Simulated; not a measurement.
# CdS: the cell at several levels of theory, part 2 of 2

The system is CdS, CsCl type, a generated structure that needn't be the ground state.

Plane waves. Earlier steps stand in the parts before.

## 3. Relaxing with r2SCAN

Start: the result of step 2.

Contents of input.yaml:

```yaml
crystal:
  lattice:
    - [3.4093945873, 0.0, 0.0]
    - [0.0, 3.4093945873, 0.0]
    - [0.0, 0.0, 3.4093945873]
  atoms:
    - { symbol: Cd, position: [0.0, 0.0, 0.0] }
    - { symbol: S, position: [0.5, 0.5, 0.5] }
kpoints:
  mp_grid: { grid: [6, 6, 6] }
hamiltonian:
  xc: r2scan
scf:
  occupations: { method: fermi_dirac, width: 0.02 }
relax:
  f_tol: 0.005
  cell: {}
output:
  write_density: true
  write_potential: true
  elf: true
  volumetric_format: npy
```

Launch:

```console
> dft run input.yaml --threads 2 --pin off --max-ram 2211MiB --backend cpu --events-out ev --progress --plain --runs-dir out
```

The program printed:

```text
Warning: RAYON_NUM_THREADS=2 ignored (pool sized by the plan → 2); use --threads N
Engine: dft, aarch64-unknown-linux-gnu
Pseudopotentials: kind: paw
Pseudopotential: Cd, paw, valence charge 20, recommended cutoff 500 eV (meta_gga), Cd.paw
Pseudopotential: S, paw, valence charge 6, recommended cutoff 500 eV (meta_gga), S.paw
Functional definition: r2SCAN
  parameter k0 = 0.174
  parameter k1 = 0.065
  parameter a1 = 4.9479
  exchange = r2scan_x(k0 = k0, k1 = k1, a1 = a1)
  correlation = r2scan_c
Crystal: 2 atoms, lattice volume = 39.631 Å³
Basis set: ecut = 500 eV, 1021 PW (Γ), exchange–correlation on 100×100×100 points (64 copies of the dense FFT grid, shifted against one another)
Bands: 17, of which v1, the nominal top of the filled ones, is band 13 counted from 1 (12 counted from 0)
Symmetry: 48 space group operations
Space group: Pm-3m (ITA 221), of the structure as read, at distance tolerance 3.4e-5 Å
k-points: 20 of 216
Non-local potential: Cd, projectors of the file, l = 0: 3, l = 1: 2, l = 2: 2, l = 3: 1
Non-local potential: S, projectors of the file, l = 0: 2, l = 1: 2, l = 2: 2
PAW form: soft (Blöchl's): semilocal exchange-correlation on the pseudo side does not see the compensation charge
PAW frozen core: Cd, regenerated for the run's functional (the file was generated under x = pbe(κ = 0.804, μ = 0.2195149727645171), c = pbe(β = 0.06672455060314922))
PAW frozen core: S, regenerated for the run's functional (the file was generated under x = pbe(κ = 0.804, μ = 0.2195149727645171), c = pbe(β = 0.06672455060314922))
PAW one-centre angular grid: Cd, 590 points (default); XC on 160 Gauss nodes
PAW one-centre angular grid: S, 302 points (default); XC on 160 Gauss nodes
Initial density: superposition of atomic densities (neutral atoms: chi_scale 0, normalization atom), corrected by the library's trained network
Initial wavefunctions: pseudopotential atomic-orbital guess
Functional: x = r2scan, c = r2scan; τ floored in thin density (d = 2e-4 eV/Å³)
SCF iter   1: F=—  HF=-9174.314751 eV  |F-HF|=—  |Δ(HF+E_count)|=         —  Δρ=1.07e-2  dr2=5.90e-2  dr2_τ=1.86e-2  ethr=1.77e-3  ⟨swp⟩=5.1  Hψ=1652  notcnv=0
preconditioner: auto → none  [insulator: Δε(μ)=0.754 eV  Ē_g=13.170 eV  σ=0.020 eV  W_gap=0.53  n_scr=6 (ndim 8)  ℏωp=25.0 eV  f_vac=0.000  D(μ)=3.11/eV (n_scr^D=32)  ε∞_Penn≈4.6]
SCF iter   2: F=—  HF=-9174.318663 eV  |F-HF|=—  |Δ(HF+E_count)|=   3.91e-3  Δρ=4.55e-3  dr2=4.79e-3  dr2_τ=1.18e-3  ethr=2.27e-4  ⟨swp⟩=2.4  Hψ=674  notcnv=0
SCF iter   3: F=—  HF=-9174.319321 eV  |F-HF|=—  |Δ(HF+E_count)|=   6.58e-4  Δρ=2.12e-3  dr2=1.00e-3  dr2_τ=1.40e-4  ethr=1.84e-5  ⟨swp⟩=2.5  Hψ=619  notcnv=0
SCF iter   4: F=—  HF=-9174.319513 eV  |F-HF|=—  |Δ(HF+E_count)|=   1.92e-4  Δρ=5.22e-4  dr2=7.93e-5  dr2_τ=3.23e-6  ethr=3.86e-6  ⟨swp⟩=2.2  Hψ=487  notcnv=0
SCF iter   5: F=—  HF=-9174.319516 eV  |F-HF|=—  |Δ(HF+E_count)|=   2.95e-6  Δρ=4.29e-5  dr2=5.37e-7  dr2_τ=6.21e-8  ethr=3.05e-7  ⟨swp⟩=2.9  Hψ=668  notcnv=0
SCF iter   6: F=-9174.319516 eV  HF=-9174.319516 eV  |F-HF|=5.16e-8  |Δ(HF+E_count)|=   6.49e-8  Δρ=1.39e-5  dr2=8.51e-8  dr2_τ=3.57e-9  ethr=3.85e-10  ⟨swp⟩=7.9  Hψ=1903  notcnv=0
SCF 1 converged in 6 iterations: F = -9174.319516 eV  dr2 = 8.51e-8
relax step   1: F+E_penalty+E_count = -9174.31951551 eV  Δ(F+E_penalty+E_count) = +0.000e0 eV  max|allowed force component| = 1.972e-31 eV/Å  Δτ_max = 0.0000 Å  P = -1.553 GPa  Ω = 39.631 Å³  (6 SCF iters, dr2 threshold 1.00e-7 eV, accepted)
Crystal: 2 atoms, lattice volume = 38.306 Å³
Basis set: ecut = 500 eV, 949 PW (Γ), exchange–correlation on 100×100×100 points (64 copies of the dense FFT grid, shifted against one another)
Initial density: handed on by an earlier stage of this run
Initial wavefunctions: those handed on with the density
iter 1 solved again at ethr=1.14e-6 eV; its pass at ethr=3.10e-3 eV (dr2=2.97e-4 eV) is discarded
SCF iter   1: F=—  HF=-9174.284717 eV  |F-HF|=—  |Δ(HF+E_count)|=         —  Δρ=1.37e-3  dr2=3.13e-4  dr2_τ=2.88e-2  ethr=1.14e-6  ⟨swp⟩=1.9  Hψ=2147  notcnv=0
preconditioner: auto → none  [insulator: Δε(μ)=0.544 eV  Ē_g=13.347 eV  σ=0.020 eV  W_gap=0.61  n_scr=6 (ndim 8)  ℏωp=25.5 eV  f_vac=0.000  D(μ)=3.20/eV (n_scr^D=32)  ε∞_Penn≈4.6]
SCF iter   2: F=—  HF=-9174.322343 eV  |F-HF|=—  |Δ(HF+E_count)|=   3.76e-2  Δρ=1.17e-3  dr2=6.58e-4  dr2_τ=2.31e-5  ethr=1.14e-6  ⟨swp⟩=3.0  Hψ=732  notcnv=0
SCF iter   3: F=—  HF=-9174.322214 eV  |F-HF|=—  |Δ(HF+E_count)|=   1.29e-4  Δρ=5.97e-4  dr2=1.45e-4  dr2_τ=6.75e-6  ethr=1.14e-6  ⟨swp⟩=2.4  Hψ=534  notcnv=0
SCF iter   4: F=—  HF=-9174.322192 eV  |F-HF|=—  |Δ(HF+E_count)|=   2.17e-5  Δρ=1.33e-4  dr2=2.60e-6  dr2_τ=3.69e-7  ethr=5.59e-7  ⟨swp⟩=2.0  Hψ=522  notcnv=0
SCF iter   5: F=—  HF=-9174.322194 eV  |F-HF|=—  |Δ(HF+E_count)|=   1.86e-6  Δρ=7.42e-5  dr2=4.19e-6  dr2_τ=1.48e-7  ethr=9.98e-9  ⟨swp⟩=2.0  Hψ=523  notcnv=0
SCF iter   6: F=—  HF=-9174.322193 eV  |F-HF|=—  |Δ(HF+E_count)|=   1.12e-6  Δρ=3.55e-5  dr2=5.26e-7  dr2_τ=1.05e-8  ethr=9.98e-9  ⟨swp⟩=2.1  Hψ=439  notcnv=0
SCF iter   7: F=-9174.322193 eV  HF=-9174.322193 eV  |F-HF|=3.70e-8  |Δ(HF+E_count)|=   1.23e-7  Δρ=1.30e-5  dr2=6.73e-8  dr2_τ=1.19e-9  ethr=7.69e-10  ⟨swp⟩=7.7  Hψ=1885  notcnv=0
SCF 2 converged in 7 iterations: F = -9174.322193 eV  dr2 = 6.73e-8
relax step   2: F+E_penalty+E_count = -9174.32219284 eV  Δ(F+E_penalty+E_count) = -2.677e-3 eV  max|allowed force component| = 3.780e-31 eV/Å  Δτ_max = 0.0000 Å  P = +1.125 GPa  Ω = 38.306 Å³  energy of the carried Pulay correction = +5.586e-4 eV  (7 SCF iters, dr2 threshold 2.00e-7 eV, accepted)
Crystal: 2 atoms, lattice volume = 38.852 Å³
iter 1 solved again at ethr=2.24e-7 eV; its pass at ethr=3.10e-3 eV (dr2=5.82e-5 eV) is discarded
SCF iter   1: F=—  HF=-9174.318058 eV  |F-HF|=—  |Δ(HF+E_count)|=         —  Δρ=5.99e-4  dr2=5.92e-5  dr2_τ=5.12e-3  ethr=2.24e-7  ⟨swp⟩=3.0  Hψ=2243  notcnv=0
preconditioner: auto → none  [insulator: Δε(μ)=0.622 eV  Ē_g=13.279 eV  σ=0.020 eV  W_gap=0.54  n_scr=6 (ndim 8)  ℏωp=25.3 eV  f_vac=0.000  D(μ)=3.12/eV (n_scr^D=32)  ε∞_Penn≈4.6]
SCF iter   2: F=—  HF=-9174.323807 eV  |F-HF|=—  |Δ(HF+E_count)|=   5.75e-3  Δρ=4.87e-4  dr2=1.09e-4  dr2_τ=3.26e-6  ethr=2.24e-7  ⟨swp⟩=2.2  Hψ=684  notcnv=0
SCF iter   3: F=—  HF=-9174.323781 eV  |F-HF|=—  |Δ(HF+E_count)|=   2.60e-5  Δρ=2.12e-4  dr2=1.75e-5  dr2_τ=1.04e-6  ethr=2.24e-7  ⟨swp⟩=2.1  Hψ=526  notcnv=0
SCF iter   4: F=—  HF=-9174.323782 eV  |F-HF|=—  |Δ(HF+E_count)|=   1.48e-6  Δρ=4.80e-5  dr2=4.24e-7  dr2_τ=2.38e-8  ethr=6.72e-8  ⟨swp⟩=2.0  Hψ=522  notcnv=0
SCF iter   5: F=—  HF=-9174.323782 eV  |F-HF|=—  |Δ(HF+E_count)|=  9.39e-10  Δρ=1.89e-5  dr2=2.30e-7  dr2_τ=6.70e-9  ethr=7.69e-10  ⟨swp⟩=7.6  Hψ=1910  notcnv=0
SCF iter   6: F=-9174.323782 eV  HF=-9174.323782 eV  |F-HF|=2.99e-8  |Δ(HF+E_count)|=   5.65e-8  Δρ=1.11e-5  dr2=4.92e-8  dr2_τ=1.10e-9  ethr=7.69e-10  ⟨swp⟩=7.3  Hψ=1637  notcnv=0
SCF 3 converged in 6 iterations: F = -9174.323782 eV  dr2 = 4.92e-8
relax step   3: F+E_penalty+E_count = -9174.32378240 eV  Δ(F+E_penalty+E_count) = -1.590e-3 eV  max|allowed force component| = 2.498e-30 eV/Å  Δτ_max = 0.0000 Å  P = -0.039 GPa  Ω = 38.852 Å³  energy of the carried Pulay correction = +3.263e-4 eV  (6 SCF iters, dr2 threshold 2.00e-7 eV, accepted)
Initial wavefunctions: pseudopotential atomic-orbital guess (no wavefunctions were taken with the density)
iter 1 solved again at ethr=1.76e-8 eV; its pass at ethr=3.10e-3 eV (dr2=4.57e-6 eV) is discarded
SCF iter   1: F=—  HF=-9174.323432 eV  |F-HF|=—  |Δ(HF+E_count)|=         —  Δρ=4.29e-5  dr2=1.41e-7  dr2_τ=9.95e-7  ethr=1.76e-8  ⟨swp⟩=3.0  Hψ=2592  notcnv=0
preconditioner: auto → none  [insulator: Δε(μ)=0.602 eV  Ē_g=13.279 eV  σ=0.020 eV  W_gap=0.55  n_scr=6 (ndim 8)  ℏωp=25.3 eV  f_vac=0.000  D(μ)=3.13/eV (n_scr^D=32)  ε∞_Penn≈4.6]
SCF iter   2: F=—  HF=-9174.323451 eV  |F-HF|=—  |Δ(HF+E_count)|=   1.94e-5  Δρ=1.93e-5  dr2=1.89e-8  dr2_τ=2.55e-8  ethr=5.41e-10  ⟨swp⟩=2.5  Hψ=585  notcnv=0
SCF iter   3: F=—  HF=-9174.323451 eV  |F-HF|=—  |Δ(HF+E_count)|=   4.88e-8  Δρ=5.27e-6  dr2=1.90e-9  dr2_τ=2.42e-9  ethr=7.28e-11  ⟨swp⟩=2.6  Hψ=609  notcnv=0
SCF iter   4: F=—  HF=-9174.323451 eV  |F-HF|=—  |Δ(HF+E_count)|=   3.86e-9  Δρ=7.66e-7  dr2=1.07e-10  dr2_τ=4.06e-11  ethr=7.29e-12  ⟨swp⟩=2.0  Hψ=580  notcnv=0
SCF iter   5: F=-9174.323451 eV  HF=-9174.323451 eV  |F-HF|=1.09e-11  |Δ(HF+E_count)|=  5.09e-11  Δρ=2.99e-7  dr2=1.32e-11  dr2_τ=8.52e-12  ethr=1.00e-12  ⟨swp⟩=5.3  Hψ=1398  notcnv=0
SCF 4 converged in 5 iterations: F = -9174.323451 eV  dr2 = 1.32e-11
relax step   4: F+E_penalty+E_count = -9174.32345106 eV  Δ(F+E_penalty+E_count) = +3.313e-4 eV  max|allowed force component| = 2.235e-30 eV/Å  Δτ_max = 0.0000 Å  P = -0.046 GPa  Ω = 38.852 Å³  stress off target by 4.64e-2 GPa  SCF on the basis re-selected at this cell (its energy is not comparable with the rows above)  (5 SCF iters)
basis re-selected at this cell: Δ(F+E_penalty+E_count) = +3.313e-4 eV, ΔP = -0.007 GPa vs the last step (what re-selecting the basis moved, of the pressure what is left beyond the Pulay correction that the steps carried, after the strain that the cell walked since its last selection, with what the two solves' SCF thresholds leave and, on support functions, any second-order correction that the steps lacked; it is no measure of the basis error at this ecutwfc). This SCF's stress stands 4.64e-2 GPa from its target on what of the cell is left free (relax.cell.stress_tol is 5.00e-2 GPa) and its largest allowed force component is 2.24e-30 eV/Å (relax.f_tol is 5.00e-3 eV/Å): within both
SCF converged after 5 iterations
Free energy (F): -9174.323451 eV
Harris-Foulkes:  -9174.323451 eV  (|F-HF|=1.09e-11)
Internal energy: -9174.319756 eV  (E = F + TS)
E sigma→0 (E₀):  -9174.321604 eV
Entropy (-TS):   -0.003695 eV (-1.847 meV/atom)
Fermi energy:    11.078688 eV
--- Per-component energies (eV) ---
  E_band       = -447.328277
  E_kinetic    = 611.867040
  E_local      = -3431.869039  (includes V_loc(G=0)·N_el)
  E_nonlocal   = 64.525775
  E_hartree    = 1597.222670
  E_xc         = -259.501806
  E_vxc        = -338.887544  (∫ρ·V_xc dr)
  E_paw        = -4717.031316  (= ΣΔE_a)
  E_vpaw       = -568.685052  (= ΣTr[D̂ρ^β])
  E_aug_tail   = 0.000007  (compensation charges beyond the density's cutoff)
  E_vtau       = 21.275416  (kinetic-family band-sum trace: ∫τ·v_τ [+ j·A + Jᵃ·Aᵃ] dr)
  E_ewald      = -3038.858549
  E_core_change = -0.674537  (= ΣΔE_core)
  E_smearing   = -0.003695  (= −TS)
  E_closure    = 0.000000  (closes the sum)
  Σ components = -9174.323451   (vs F -9174.323451, Δ=0.00e0)
--- Forces (eV/Å), atoms counted from 1 ---
  atom   1  Cd     0.00000000    -0.00000000     0.00000000
  atom   2  S     -0.00000000     0.00000000    -0.00000000
  max |Σ_I F_I| component: 2.89e-30 eV/Å
--- Stress (GPa, compression-positive) ---
       -0.046364      -0.000000       0.000000
       -0.000000      -0.046364       0.000000
        0.000000       0.000000      -0.046364
  P = ⅓ Tr σ = -0.0464 GPa (-0.464 kbar)
--- Band table (eV; the first three rows and the last of 20) ---
  k-point 0: bands = ["-94.3936", "-54.5580", "-54.5580", "-54.5580", "-2.9340", "1.8092", "1.8092", "2.3890", "2.3890", "2.3890", "9.7819", "9.7819", "9.7819", "10.5824", "18.1074", "18.1074", "23.6923"]
  k-point 1: bands = ["-94.3935", "-54.5595", "-54.5579", "-54.5579", "-2.7081", "1.8250", "1.8886", "2.3177", "2.3177", "2.3958", "7.7289", "10.0604", "10.0604", "12.1916", "18.2332", "18.7869", "21.8178"]
  k-point 2: bands = ["-94.3934", "-54.5625", "-54.5577", "-54.5577", "-2.1671", "1.8568", "1.9958", "2.1822", "2.1822", "2.4094", "5.7466", "10.6855", "10.6855", "13.6944", "17.7572", "18.5377", "19.6421"]
  k-point 19: bands = ["-94.3929", "-54.5631", "-54.5631", "-54.5631", "-0.3199", "1.6814", "1.6814", "1.6814", "2.5796", "2.5796", "8.8968", "8.8968", "8.8968", "13.1875", "13.1875", "13.1875", "14.3871"]
--- Relaxed structure (3 steps of the walk, 3 accepted, 1 SCFs on fresh bases) ---
  F+E_penalty+E_count = -9174.32345106 eV   max|allowed force component| = 2.235e-30 eV/Å   (the final SCF, on the basis selected at the relaxed cell)
  cell:  # Å, volume = 38.8517 Å³
    - [3.386908616484857, 3.881952544155522e-34, 5.7777898331617076e-34]
    - [4.5239291922846e-34, 3.386908616484857, -6.419766481290786e-35]
    - [4.493836536903551e-34, -6.419766481290786e-35, 3.386908616484857]
  atoms:
    - { symbol: Cd, position: [-4.1189832441628654e-36, -5.884261777371223e-37, -1.1768523554747797e-36] }
    - { symbol: S, position: [0.5000000000000001, 0.5000000000000001, 0.5000000000000001] }
```

Run time: 6.1 s. Hardware: 2 threads of Arm Neoverse V1, shared host; peak memory 0.37 GiB.

Step by step:

```csv
step,energy change (meV/atom),largest force (eV/Å),pressure (GPa),volume (Å³/atom)
1,0.0,0.0000,-1.55,19.815
2,-1.3,0.0000,1.12,19.153
3,-2.1,0.0000,-0.04,19.426
4,-2.0,0.0000,-0.05,19.426
```

Step 4 solves the same cell on a plane-wave basis chosen anew, so the energy can jump there without a move.

The table lists every geometry solved, with passes on a fresh basis, whose energies don't compare exactly with the rows above.

```
                       before   after   change
                a (Å)   3.409   3.387  -0.66 %
     volume (Å³/atom)  19.815  19.426  -1.97 %
shortest distance (Å)   2.953   2.933  -0.66 %
          space group   Pm-3m   Pm-3m     same
```

## 4. All levels compared

What follows sums up all 2 parts.

```
 level  a (Å)  volume (Å³/atom)  space group  SCF geometries
   PBE  3.409            19.815        Pm-3m               8
r2SCAN  3.387            19.426        Pm-3m               4
```

In words: The first relaxation changed the volume by +27.5 % from the start. The volume runs from r2SCAN (least) to PBE (most), a spread of 2.0 %, or 0.7 % in length if all axes shared it alike. The meshes differ: PBE 8×8×8, r2SCAN 6×6×6.
